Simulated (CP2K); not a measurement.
**AlPNH4OF (SMILES [NH2][Al]([F])[PH]O): GFN1-xTB**

What is the vertical ionisation energy of AlPNH4OF at GFN1-xTB? 

Program for the calculation: CP2K 2026.2.

2 further runs of the same task are left out: 2 that didn't finish. Runs told in other sessions of the task aren't counted.

### 1 Starting point

The species is AlPNH4OF (9 atoms), meant as a singlet with charge 0. SMILES: `[NH2][Al]([F])[PH]O`. Geometry: relaxed at PBE0-D4/def2-TZVP. This is one conformer, not always the lowest.

Bond lengths: N1–Al2 1.755 Å, Al2–F3 1.652 Å, Al2–P4 2.334 Å, P4–O5 1.677 Å, N1–H6 1.007 Å, N1–H7 1.006 Å, P4–H8 1.430 Å, O5–H9 0.960 Å. Angles: N1–Al2–F3 119.8°, N1–Al2–P4 121.0°, F3–Al2–P4 119.0°, Al2–P4–O5 96.2°, Al2–N1–H6 122.5°, Al2–N1–H7 126.3°, Al2–P4–H8 92.8°, O5–P4–H8 100.3°, P4–O5–H9 109.0°, H6–N1–H7 111.1°.

### 2 The energy at GFN1-xTB

Input file mol.inp:

```
&GLOBAL
   PROJECT mol
   RUN_TYPE ENERGY
   PRINT_LEVEL MEDIUM
&END

&FORCE_EVAL
   METHOD QS
   &DFT
      CHARGE 0
      MULTIPLICITY 1
      &QS
         METHOD XTB
         EPS_DEFAULT 1.0E-10
         &XTB
            GFN_TYPE 1
            CHECK_ATOMIC_CHARGES F
         &END
      &END
      &POISSON
         PERIODIC NONE
         POISSON_SOLVER ANALYTIC
      &END
      &SCF
         SCF_GUESS ATOMIC
         EPS_SCF 1.0E-06
         MAX_SCF 100
         ADDED_MOS 2
         &DIAGONALIZATION
            ALGORITHM STANDARD
         &END
         &MIXING
            METHOD BROYDEN_MIXING
            ALPHA 0.3
            NBUFFER 8
         &END
      &END
      &PRINT
         &MOMENTS
            PERIODIC F
            REFERENCE COM
            MAX_MOMENT 1
         &END
         &MO ON
            ENERGIES T
            OCCUPATION_NUMBERS T
            NDIGITS 6
            &EACH
               QS_SCF 0
            &END
            ADD_LAST NUMERIC
         &END
         &HIRSHFELD OFF
         &END
      &END
   &END
   &SUBSYS
      &CELL
         ABC [angstrom] 17.1 15.4 14.3
         PERIODIC NONE
      &END
      &COORD
         UNIT bohr
         N      2.8141801     1.8984189    -0.3511111
         Al     1.6674943    -1.0826241     0.5389499
         F      3.6004952    -3.1698266     1.8254754
         P     -2.4995407    -2.2603014    -0.2993326
         O     -3.5713934     0.6634828    -0.8910059
         H      1.6892262     3.2554312    -1.0693960
         H      4.5952470     2.5301543    -0.1368162
         H     -3.1051980    -2.4759192     2.3249301
         H     -5.0230810     0.5536898    -1.9740079
      &END
      &TOPOLOGY
         &CENTER_COORDINATES
         &END
      &END
   &END
&END
```

Command:

```sh
$ OMP_NUM_THREADS=1 cp2k.psmp mol.inp > mol.out
```

Output:

```text
CP2K| version string:                                       CP2K version 2026.2
[...]
 GLOBAL| Method name                                                        CP2K
[...]
 GLOBAL| Run type                                                         ENERGY
[...]
                             - Atoms:                                          9
[...]
                             - Spherical basis functions:                     38
[...]
 Number of electrons:                                                         30
[...]
     1 NoMix/Diag. 0.30E+00    0.0     1.69968903       -18.9870884107 -1.90E+01
[...]
    78 Broy./Diag. 0.30E+00    0.0     0.00000091       -19.2587520079  2.76E-07
  *** SCF run converged in    78 steps ***
[...]
 TB_DIPOLE| Moment [Debye]         -3.34692126       0.82109516      -1.80673290
 TB_DIPOLE| Derivative [a.u.]       0.00000000       0.00000000       0.00000000
[...]
 ENERGY| Total FORCE_EVAL ( QS ) energy [hartree]            -19.258752007851438
[...]
```

Wall time 0.32 s (1 thread of Arm Neoverse V2, shared host).

### 3 The doublet cation, same level

Input file molecule.inp:

```
&GLOBAL
   PROJECT_NAME molecule
   RUN_TYPE ENERGY
   PRINT_LEVEL MEDIUM
&END GLOBAL

&FORCE_EVAL
   METHOD QS
   &DFT
      CHARGE 1
      MULTIPLICITY 2
      UKS T
      &QS
         METHOD XTB
         EPS_DEFAULT 1.0E-10
         &XTB
            GFN_TYPE 1
            CHECK_ATOMIC_CHARGES F
         &END XTB
      &END QS
      &POISSON
         PERIODIC NONE
         POISSON_SOLVER ANALYTIC
      &END POISSON
      &SCF
         SCF_GUESS ATOMIC
         EPS_SCF 1.0E-06
         MAX_SCF 40
         &OT
            MINIMIZER CG
            PRECONDITIONER FULL_SINGLE_INVERSE
         &END OT
         &OUTER_SCF
            EPS_SCF 1.0E-06
            MAX_SCF 10
         &END OUTER_SCF
      &END SCF
      &PRINT
         &MOMENTS
            PERIODIC F
            REFERENCE COM
            MAX_MOMENT 1
         &END MOMENTS
         &MO_CUBES
            NLUMO 3
            NHOMO -1
            WRITE_CUBE F
         &END MO_CUBES
         &HIRSHFELD OFF
         &END HIRSHFELD
      &END PRINT
   &END DFT
   &SUBSYS
      &CELL
         ABC 17.1 15.4 14.3
         PERIODIC NONE
      &END CELL
      &COORD
         UNIT bohr
         N      2.8141801     1.8984189    -0.3511111
         Al     1.6674943    -1.0826241     0.5389499
         F      3.6004952    -3.1698266     1.8254754
         P     -2.4995407    -2.2603014    -0.2993326
         O     -3.5713934     0.6634828    -0.8910059
         H      1.6892262     3.2554312    -1.0693960
         H      4.5952470     2.5301543    -0.1368162
         H     -3.1051980    -2.4759192     2.3249301
         H     -5.0230810     0.5536898    -1.9740079
      &END COORD
      &TOPOLOGY
         &CENTER_COORDINATES
         &END CENTER_COORDINATES
      &END TOPOLOGY
   &END SUBSYS
&END FORCE_EVAL
```

Command:

```sh
$ OMP_NUM_THREADS=1 cp2k.psmp molecule.inp > molecule.out
```

Output:

```text
CP2K| version string:                                       CP2K version 2026.2
[...]
 GLOBAL| Method name                                                        CP2K
[...]
 GLOBAL| Run type                                                         ENERGY
[...]
                             - Atoms:                                          9
[...]
                             - Spherical basis functions:                     38
[...]
 Number of electrons:                                                         15
[...]
     1 OT CG       0.80E-01    0.0     0.10485339       -18.2130772288 -1.82E+01
[...]
    10 OT CG       0.13E+00    0.0     0.00000086       -18.7473797084 -2.00E-10
  *** SCF run converged in    10 steps ***
[...]
 TB_DIPOLE| Moment [Debye]         -2.68122151       2.69855415      -1.83696970
 TB_DIPOLE| Derivative [a.u.]       0.00000000       0.00000000       0.00000000
[...]
 ENERGY| Total FORCE_EVAL ( QS ) energy [hartree]            -18.747379708420553
[...]
```

Wall time 1 s (1 thread of Arm Neoverse V2, shared host).

### 4 Results

At GFN1-xTB:

| quantity | value |
| --- | --- |
| singlet AlPNH4OF: total energy | -19.25875 Eh |
| singlet AlPNH4OF: dipole moment (from atomic charges alone) | 3.89 D |
| singlet AlPNH4OF: HOMO energy | -10.57 eV |
| singlet AlPNH4OF: LUMO energy | -6.71 eV |
| singlet AlPNH4OF: HOMO–LUMO gap | 3.85 eV |
| singlet AlPNH4OF: dispersion energy | -7.21 kJ/mol |
| doublet cation: total energy | -18.74738 Eh |
| doublet cation: HOMO energy (highest over α and β) | -17.13 eV |
| doublet cation: dispersion energy | -7.21 kJ/mol |
| vertical ionisation energy (to the doublet cation) | 13.915 eV |

What this shows: The vertical ionisation energy comes to 13.92 eV (1343 kJ/mol). No empirical shift is applied, and without it xTB methods put this difference several eV too high. The dipole (singlet AlPNH4OF) comes from point charges on the atoms alone, without atomic dipoles, so it is partial.
